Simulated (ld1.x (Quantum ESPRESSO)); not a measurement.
# Cadmium: generating and testing an RRKJ potential, part 2 of 2

Task: generate the file, and judge it by its errors in other configurations, its logarithmic derivatives, its ghosts and its cutoff.

ld1.x (Quantum ESPRESSO) 7.5; PBE, scalar-relativistic. Step numbers count through all parts.

## 3. Transferability test

Input file Cd.test.in:

```
 &input
   title='Cd', zed=48., rel=1, dft='PBE', iswitch=2,
   config='[Kr] 4d10 5s1 5p0'
 /
 &test
   file_pseudo='Cd.UPF', nconf=8,
   configts(1)='4s2 4p6 4d10 5s1 5p0',
   configts(2)='4s2 4p6 4d10 5s2 5p0',
   configts(3)='4s2 4p6 4d10 5s0 5p0',
   configts(4)='4s2 4p6 4d9 5s0 5p0',
   configts(5)='4s1 4p6 4d10 5s2 5p0',
   configts(6)='4s2 4p5 4d10 5s2 5p0',
   configts(7)='4s2 4p6 4d10 5s0 5p2',
   configts(8)='4s2 4p6 4d9 5s2 5p1'
 /
```

Run with:

```console
$ ld1.x < Cd.test.in > Cd.test.out
```

Cd.test.out, the pseudopotential blocks:

```text
     ---------------------- Testing the pseudopotential ----------------------

     Cd
     scalar relativistic calculation

     atomic number is 48.00   valence charge is 20.00
     dft =PBE   lsd =0 sic =0 latt =0  beta=0.20 tr2=1.0E-14
     mesh =1239 r(mesh) =  99.86297 xmin = -7.00 dx = 0.01250

     n l     nl             e AE (Ry)        e PS (Ry)    De AE-PS (Ry)
     1 0     4S   1( 2.00)       -8.43427       -8.43436        0.00009
     2 1     4P   1( 6.00)       -5.57265       -5.57265        0.00000
     3 2     4D   1(10.00)       -1.50745       -1.50746        0.00000
     2 0     5S   1( 1.00)       -0.95974       -0.98024        0.02050  !
     3 1     5P   1( 0.00)       -0.54202       -0.55104        0.00902  !

     eps = 8.2E-15  iter = 17

     Etot =  -11188.632128 Ry,   -5594.316064 Ha, -152229.095196 eV
     Etotps =  -334.277493 Ry,    -167.138747 Ha,   -4548.076990 eV

     Ekin =     119.647924 Ry,      59.823962 Ha,    1627.892936 eV
     Encl =    -686.402101 Ry,    -343.201050 Ha,   -9338.976344 eV
     Ehrt =     275.481610 Ry,     137.740805 Ha,    3748.118252 eV
     Ecxc =     -32.014481 Ry,     -16.007240 Ha,    -435.579198 eV
     (Ecc =      -0.903877 Ry,      -0.451938 Ha,     -12.297868 eV)
     Epseu=     -10.990446 Ry,      -5.495223 Ha,    -149.532636 eV

     ---------------------- End of pseudopotential test ----------------------

     ---------------------- Testing the pseudopotential ----------------------

     Cd
     scalar relativistic calculation

     atomic number is 48.00   valence charge is 20.00
     dft =PBE   lsd =0 sic =0 latt =0  beta=0.20 tr2=1.0E-14
     mesh =1239 r(mesh) =  99.86297 xmin = -7.00 dx = 0.01250

     n l     nl             e AE (Ry)        e PS (Ry)    De AE-PS (Ry)
     1 0     4S   1( 2.00)       -7.78479       -7.76909       -0.01570  !
     2 1     4P   1( 6.00)       -4.92199       -4.90677       -0.01522  !
     3 2     4D   1(10.00)       -0.86235       -0.84821       -0.01414  !
     2 0     5S   1( 2.00)       -0.41595       -0.41869        0.00274
     3 1     5P   1( 0.00)       -0.08698       -0.07975       -0.00724  !

     eps = 3.0E-15  iter = 26

     Etot =  -11189.313619 Ry,   -5594.656809 Ha, -152238.367353 eV
     Etotps =  -334.970510 Ry,    -167.485255 Ha,   -4557.505964 eV
     dEtot_ae =      -0.681491 Ry
     dEtot_ps =      -0.693017 Ry,   Delta E=       0.011526 Ry

     Ekin =     119.500186 Ry,      59.750093 Ha,    1625.882856 eV
     Encl =    -699.435646 Ry,    -349.717823 Ha,   -9516.306760 eV
     Ehrt =     288.344349 Ry,     144.172175 Ha,    3923.124732 eV
     Ecxc =     -32.483447 Ry,     -16.241723 Ha,    -441.959811 eV
     (Ecc =      -0.903877 Ry,      -0.451938 Ha,     -12.297868 eV)
     Epseu=     -10.895952 Ry,      -5.447976 Ha,    -148.246982 eV

     ---------------------- End of pseudopotential test ----------------------

     ---------------------- Testing the pseudopotential ----------------------

     Cd
     scalar relativistic calculation

     atomic number is 48.00   valence charge is 20.00
     dft =PBE   lsd =0 sic =0 latt =0  beta=0.20 tr2=1.0E-14
     mesh =1239 r(mesh) =  99.86297 xmin = -7.00 dx = 0.01250

     n l     nl             e AE (Ry)        e PS (Ry)    De AE-PS (Ry)
     1 0     4S   1( 2.00)       -9.17447       -9.19204        0.01757  !
     2 1     4P   1( 6.00)       -6.31349       -6.33022        0.01673  !
     3 2     4D   1(10.00)       -2.23756       -2.25286        0.01531  !
     2 0     5S   1( 0.00)       -1.56658       -1.60680        0.04022  !
     3 1     5P   1( 0.00)       -1.07267       -1.10573        0.03306  !

     eps = 4.7E-15  iter = 15

     Etot =  -11187.373385 Ry,   -5593.686692 Ha, -152211.969123 eV
     Etotps =  -332.988604 Ry,    -166.494302 Ha,   -4530.540764 eV
     dEtot_ae =       1.258743 Ry
     dEtot_ps =       1.288889 Ry,   Delta E=      -0.030146 Ry

     Ekin =     119.700232 Ry,      59.850116 Ha,    1628.604625 eV
     Encl =    -671.606300 Ry,    -335.803150 Ha,   -9137.669214 eV
     Ehrt =     261.545202 Ry,     130.772601 Ha,    3558.503761 eV
     Ecxc =     -31.494028 Ry,     -15.747014 Ha,    -428.498079 eV
     (Ecc =      -0.903877 Ry,      -0.451938 Ha,     -12.297868 eV)
     Epseu=     -11.133711 Ry,      -5.566856 Ha,    -151.481857 eV

     ---------------------- End of pseudopotential test ----------------------

     ---------------------- Testing the pseudopotential ----------------------

     Cd
     scalar relativistic calculation

     atomic number is 48.00   valence charge is 20.00
     dft =PBE   lsd =0 sic =0 latt =0  beta=0.20 tr2=1.0E-14
     mesh =1239 r(mesh) =  99.86297 xmin = -7.00 dx = 0.01250

     n l     nl             e AE (Ry)        e PS (Ry)    De AE-PS (Ry)
     1 0     4S   1( 2.00)      -10.39555      -10.41473        0.01918  !
     2 1     4P   1( 6.00)       -7.51668       -7.53591        0.01923  !
     3 2     4D   1( 9.00)       -3.36791       -3.38532        0.01741  !
     2 0     5S   1( 0.00)       -2.37125       -2.42807        0.05682  !
     3 1     5P   1( 0.00)       -1.77919       -1.82953        0.05034  !

     eps = 4.0E-16  iter = 14

     Etot =  -11184.579779 Ry,   -5592.289889 Ha, -152173.960183 eV
     Etotps =  -330.178025 Ry,    -165.089012 Ha,   -4492.300879 eV
     dEtot_ae =       4.052349 Ry
     dEtot_ps =       4.099469 Ry,   Delta E=      -0.047120 Ry

     Ekin =     116.705305 Ry,      58.352653 Ha,    1587.856567 eV
     Encl =    -646.319239 Ry,    -323.159620 Ha,   -8793.621227 eV
     Ehrt =     240.751603 Ry,     120.375801 Ha,    3275.592425 eV
     Ecxc =     -30.239998 Ry,     -15.119999 Ha,    -411.436126 eV
     (Ecc =      -0.903877 Ry,      -0.451938 Ha,     -12.297868 eV)
     Epseu=     -11.075696 Ry,      -5.537848 Ha,    -150.692516 eV

     ---------------------- End of pseudopotential test ----------------------

     ---------------------- Testing the pseudopotential ----------------------

     Cd
     scalar relativistic calculation

     atomic number is 48.00   valence charge is 20.00
     dft =PBE   lsd =0 sic =0 latt =0  beta=0.20 tr2=1.0E-14
     mesh =1239 r(mesh) =  99.86297 xmin = -7.00 dx = 0.01250

     n l     nl             e AE (Ry)        e PS (Ry)    De AE-PS (Ry)
     1 0     4S   1( 1.00)       -8.93813       -8.93158       -0.00654  !
     2 1     4P   1( 6.00)       -6.04628       -6.04023       -0.00605  !
     3 2     4D   1(10.00)       -1.88772       -1.87210       -0.01562  !
     2 0     5S   1( 2.00)       -1.08021       -1.09856        0.01835  !
     3 1     5P   1( 0.00)       -0.61603       -0.62259        0.00656  !

     eps = 1.9E-15  iter = 16

     Etot =  -11180.970336 Ry,   -5590.485168 Ha, -152124.851202 eV
     Etotps =  -326.634900 Ry,    -163.317450 Ha,   -4444.094207 eV
     dEtot_ae =       7.661792 Ry
     dEtot_ps =       7.642594 Ry,   Delta E=       0.019199 Ry

     Ekin =     123.901563 Ry,      61.950781 Ha,    1685.766642 eV
     Encl =    -675.164926 Ry,    -337.582463 Ha,   -9186.086792 eV
     Ehrt =     267.860014 Ry,     133.930007 Ha,    3644.421154 eV
     Ecxc =     -31.222576 Ry,     -15.611288 Ha,    -424.804782 eV
     (Ecc =      -0.903877 Ry,      -0.451938 Ha,     -12.297868 eV)
     Epseu=     -12.008975 Ry,      -6.004488 Ha,    -163.390430 eV

     ---------------------- End of pseudopotential test ----------------------

     ---------------------- Testing the pseudopotential ----------------------

     Cd
     scalar relativistic calculation

     atomic number is 48.00   valence charge is 20.00
     dft =PBE   lsd =0 sic =0 latt =0  beta=0.20 tr2=1.0E-14
     mesh =1239 r(mesh) =  99.86297 xmin = -7.00 dx = 0.01250

     n l     nl             e AE (Ry)        e PS (Ry)    De AE-PS (Ry)
     1 0     4S   1( 2.00)       -8.90751       -8.90122       -0.00629  !
     2 1     4P   1( 5.00)       -6.02005       -6.01332       -0.00673  !
     3 2     4D   1(10.00)       -1.87129       -1.85705       -0.01424  !
     2 0     5S   1( 2.00)       -1.08041       -1.09814        0.01773  !
     3 1     5P   1( 0.00)       -0.61638       -0.62244        0.00606  !

     eps = 4.0E-15  iter = 14

     Etot =  -11183.860025 Ry,   -5591.930012 Ha, -152164.167426 eV
     Etotps =  -329.524537 Ry,    -164.762269 Ha,   -4483.409728 eV
     dEtot_ae =       4.772103 Ry
     dEtot_ps =       4.752956 Ry,   Delta E=       0.019147 Ry

     Ekin =     120.615580 Ry,      60.307790 Ha,    1641.058565 eV
     Encl =    -675.933027 Ry,    -337.966513 Ha,   -9196.537331 eV
     Ehrt =     268.211313 Ry,     134.105656 Ha,    3649.200812 eV
     Ecxc =     -31.264463 Ry,     -15.632231 Ha,    -425.374687 eV
     (Ecc =      -0.903877 Ry,      -0.451938 Ha,     -12.297868 eV)
     Epseu=     -11.153940 Ry,      -5.576970 Ha,    -151.757088 eV

     ---------------------- End of pseudopotential test ----------------------

     ---------------------- Testing the pseudopotential ----------------------

     Cd
     scalar relativistic calculation

     atomic number is 48.00   valence charge is 20.00
     dft =PBE   lsd =0 sic =0 latt =0  beta=0.20 tr2=1.0E-14
     mesh =1239 r(mesh) =  99.86297 xmin = -7.00 dx = 0.01250

     n l     nl             e AE (Ry)        e PS (Ry)    De AE-PS (Ry)
     1 0     4S   1( 2.00)       -8.05360       -8.04103       -0.01257  !
     2 1     4P   1( 6.00)       -5.19170       -5.17910       -0.01260  !
     3 2     4D   1(10.00)       -1.12300       -1.11064       -0.01236  !
     2 0     5S   1( 0.00)       -0.58278       -0.58904        0.00626  !
     3 1     5P   1( 2.00)       -0.20444       -0.19613       -0.00831  !

     eps = 3.6E-15  iter = 27

     Etot =  -11188.602876 Ry,   -5594.301438 Ha, -152228.697213 eV
     Etotps =  -334.234656 Ry,    -167.117328 Ha,   -4547.494158 eV
     dEtot_ae =       0.029251 Ry
     dEtot_ps =       0.042837 Ry,   Delta E=      -0.013586 Ry

     Ekin =     120.285181 Ry,      60.142591 Ha,    1636.563263 eV
     Encl =    -694.321834 Ry,    -347.160917 Ha,   -9446.729807 eV
     Ehrt =     283.179154 Ry,     141.589577 Ha,    3852.848673 eV
     Ecxc =     -32.215651 Ry,     -16.107826 Ha,    -438.316262 eV
     (Ecc =      -0.903877 Ry,      -0.451938 Ha,     -12.297868 eV)
     Epseu=     -11.161506 Ry,      -5.580753 Ha,    -151.860025 eV

     ---------------------- End of pseudopotential test ----------------------

     ---------------------- Testing the pseudopotential ----------------------

     Cd
     scalar relativistic calculation

     atomic number is 48.00   valence charge is 20.00
     dft =PBE   lsd =0 sic =0 latt =0  beta=0.20 tr2=1.0E-14
     mesh =1239 r(mesh) =  99.86297 xmin = -7.00 dx = 0.01250

     n l     nl             e AE (Ry)        e PS (Ry)    De AE-PS (Ry)
     1 0     4S   1( 2.00)       -8.26695       -8.23792       -0.02904  !
     2 1     4P   1( 6.00)       -5.38927       -5.36212       -0.02715  !
     3 2     4D   1( 9.00)       -1.26867       -1.24426       -0.02441  !
     2 0     5S   1( 2.00)       -0.58792       -0.59046        0.00254
     3 1     5P   1( 1.00)       -0.18563       -0.17636       -0.00927  !

     eps = 5.6E-15  iter = 17

     Etot =  -11188.384156 Ry,   -5594.192078 Ha, -152225.721371 eV
     Etotps =  -334.051548 Ry,    -167.025774 Ha,   -4545.002844 eV
     dEtot_ae =       0.247972 Ry
     dEtot_ps =       0.225946 Ry,   Delta E=       0.022026 Ry

     Ekin =     117.412040 Ry,      58.706020 Ha,    1597.472184 eV
     Encl =    -689.127044 Ry,    -344.563522 Ha,   -9376.051079 eV
     Ehrt =     280.296173 Ry,     140.148086 Ha,    3813.623711 eV
     Ecxc =     -31.803963 Ry,     -15.901981 Ha,    -432.714959 eV
     (Ecc =      -0.903877 Ry,      -0.451938 Ha,     -12.297868 eV)
     Epseu=     -10.828754 Ry,      -5.414377 Ha,    -147.332701 eV

     ---------------------- End of pseudopotential test ----------------------
```

Energies count from the reference configuration 4s2 4p6 4d10 5s1 5p0; the error is all-electron less pseudo. The frozen-core shift comes from a second all-electron run, not shown, with the core orbitals held at their reference shape; it is that run's ΔE less the relaxed one.

```csv
valence configuration,charge,ΔE all-electron (eV),error AE − PS (meV),frozen-core shift (meV)
4s2 4p6 4d10 5s2 5p0,0,-9.272,+157,-1.8
4s2 4p6 4d10 5s0 5p0,+2,17.126,-410,+2.8
4s2 4p6 4d9 5s0 5p0,+3,55.135,-641,+1.7
4s1 4p6 4d10 5s2 5p0,+1,104.244,+261,+30
4s2 4p5 4d10 5s2 5p0,+1,64.928,+261,+32
4s2 4p6 4d10 5s0 5p2,0,0.398,-185,-0.3
4s2 4p6 4d9 5s2 5p1,0,3.374,+300,-6.1
```

## 4. Scattering by logarithmic derivatives

Taken from the files of the generation run. The phase is arctan(r·u′/u) with u = r·R, unwrapped, with energies in Ry. A pole is an energy at which the radial function vanishes at the test radius. The pseudo phase is shifted by a multiple of π to meet the all-electron one at the reference energy. Levels narrower than the energy grid can be missing from the poles. The last column is the largest difference on the grid between −1 and +1 Ry.

| channel | radius (bohr) | reference (Ry) | poles AE | poles PS | window around the reference with phases within 0.05 rad (Ry) | largest difference near zero (rad) |
| --- | --- | --- | --- | --- | --- | --- |
| s | 1.79 | -8.43 | -8.21 | -8.21 | below -0.9 | 0.178 |
| p | 1.79 | -5.57 | -5.16 | -5.16 | below 0.3 | 0.086 |
| d | 1.79 | -1.51 | -0.39 | -0.38 | below 4.2 | 0.002 |

Phases (rad) along the scan:

```tsv
E (Ry)	s AE	s PS	p AE	p PS
-10.00	1.316	1.316	1.359	1.359
-9.52	1.276	1.276	1.349	1.349
-9.04	1.156	1.155	1.337	1.337
-8.56	-0.862	-0.863	1.323	1.322
-8.08	-1.624	-1.624	1.303	1.303
-7.60	-1.707	-1.707	1.276	1.275
-7.12	-1.744	-1.744	1.231	1.230
-6.64	-1.768	-1.768	1.137	1.136
-6.16	-1.788	-1.789	0.788	0.786
-5.68	-1.807	-1.808	-1.099	-1.099
-5.20	-1.826	-1.827	-1.556	-1.556
-4.72	-1.847	-1.849	-1.666	-1.667
-4.24	-1.870	-1.873	-1.720	-1.721
-3.76	-1.897	-1.901	-1.757	-1.759
-3.28	-1.929	-1.934	-1.788	-1.790
-2.80	-1.970	-1.977	-1.817	-1.820
-2.32	-2.021	-2.031	-1.846	-1.851
-1.84	-2.089	-2.106	-1.878	-1.885
-1.36	-2.184	-2.212	-1.916	-1.925
-0.88	-2.325	-2.374	-1.961	-1.976
-0.40	-2.542	-2.629	-2.019	-2.042
0.08	-2.875	-3.021	-2.097	-2.134
0.56	-3.316	-3.494	-2.205	-2.270
1.04	-3.733	-3.884	-2.368	-2.486
1.52	-4.028	-4.137	-2.620	-2.835
2.00	-4.218	-4.298	-2.998	-3.319
2.48	-4.342	-4.404	-3.451	-3.774
2.96	-4.428	-4.478	-3.833	-4.079
3.44	-4.490	-4.534	-4.088	-4.267
3.92	-4.538	-4.577	-4.252	-4.387
4.40	-4.576	-4.611	-4.361	-4.470
4.88	-4.607	-4.640	-4.439	-4.531
```

## 5. Cutoff and ghost test in a Bessel basis

This step uses the generator's waves and projectors in a separate script. Basis: spherical Bessel functions vanishing at 20 bohr, q² up to the cutoff; potential fixed at the reference.

All-electron valence levels (Ry): 4p -5.5727, 5p -0.5420, 4d -1.5074, 4s -8.4343, 5s -0.9597. The lowest levels of each channel (Ry) by cutoff; the last column sums, over occupied levels, occupation times the distance from the level at 400 Ry. A positive value at high cutoff is not a bound level.

```tsv
cutoff (Ry)	p #1	p #2	d #1	s #1	s #2	f #1	Σ f·Δε (mRy)
8	-3.2405	-0.3841	-0.3453	-7.2930	-0.8316	-0.0529	28046.1
15	-4.8987	-0.4854	-0.6109	-7.4262	-0.8860	-0.0529	15120.0
25	-5.4966	-0.5367	-1.0983	-7.6964	-0.8979	-0.0529	6106.9
40	-5.5637	-0.5498	-1.4651	-8.2420	-0.9515	-0.0529	890.7
55	-5.5668	-0.5507	-1.5062	-8.3776	-0.9732	-0.0529	168.2
70	-5.5715	-0.5507	-1.5074	-8.3852	-0.9763	-0.0529	110.0
100	-5.5725	-0.5507	-1.5075	-8.4082	-0.9774	-0.0529	56.4
140	-5.5727	-0.5509	-1.5075	-8.4317	-0.9799	-0.0529	5.9
200	-5.5727	-0.5510	-1.5075	-8.4331	-0.9801	-0.0529	2.6
230	-5.5727	-0.5510	-1.5075	-8.4339	-0.9802	-0.0529	0.9
300	-5.5727	-0.5510	-1.5075	-8.4343	-0.9802	-0.0529	0.2
400	-5.5727	-0.5510	-1.5075	-8.4343	-0.9802	-0.0529	0.0
```

The sum stays within 10 mRy from 140 Ry and within 1 mRy from 230 Ry. The sum leaves out empty levels, which can need more. Ghost test: no level below the all-electron spectrum of its channel (p, d, s, f tested).

## 6. What came out

What follows sums up all 2 parts.

| quantity | value |
| --- | --- |
| cutoffs for 10 and 1 mRy, occupied levels | 140 Ry and 230 Ry |
| bound ghosts | none found |
| largest miss of a reference level | 279 meV (5s) |
| largest test error (AE − PS) | -641 meV, for 4s2 4p6 4d9 5s0 5p0 |
| largest phase difference near zero energy, channels read | 0.178 rad |

What this shows: Already in the reference configuration the 5s level is off by 279 meV; it has no partial wave or projector of its own. By total energies transferability is poor: the largest error is 641 meV on 55.1 eV, for 4s2 4p6 4d9 5s0 5p0. That test lies far up in energy; among those under 40 eV, nearer to bonding, the largest error is 410 meV. Freezing the core alone would shift it much less, so the error comes from the pseudisation. It counts as very hard, with 140 Ry needed at the looser tolerance. The slowest occupied level is 4s: taken alone it needs 230 Ry to come within 1 mRy, against 140 Ry for 5s. The Bessel-basis test finds no level below the valence levels. Near zero energy the largest phase difference among the channels read is 0.18 rad, in the s channel.

Timing: the run behind this took 6.3 s of wall time on one thread (processor not recorded).
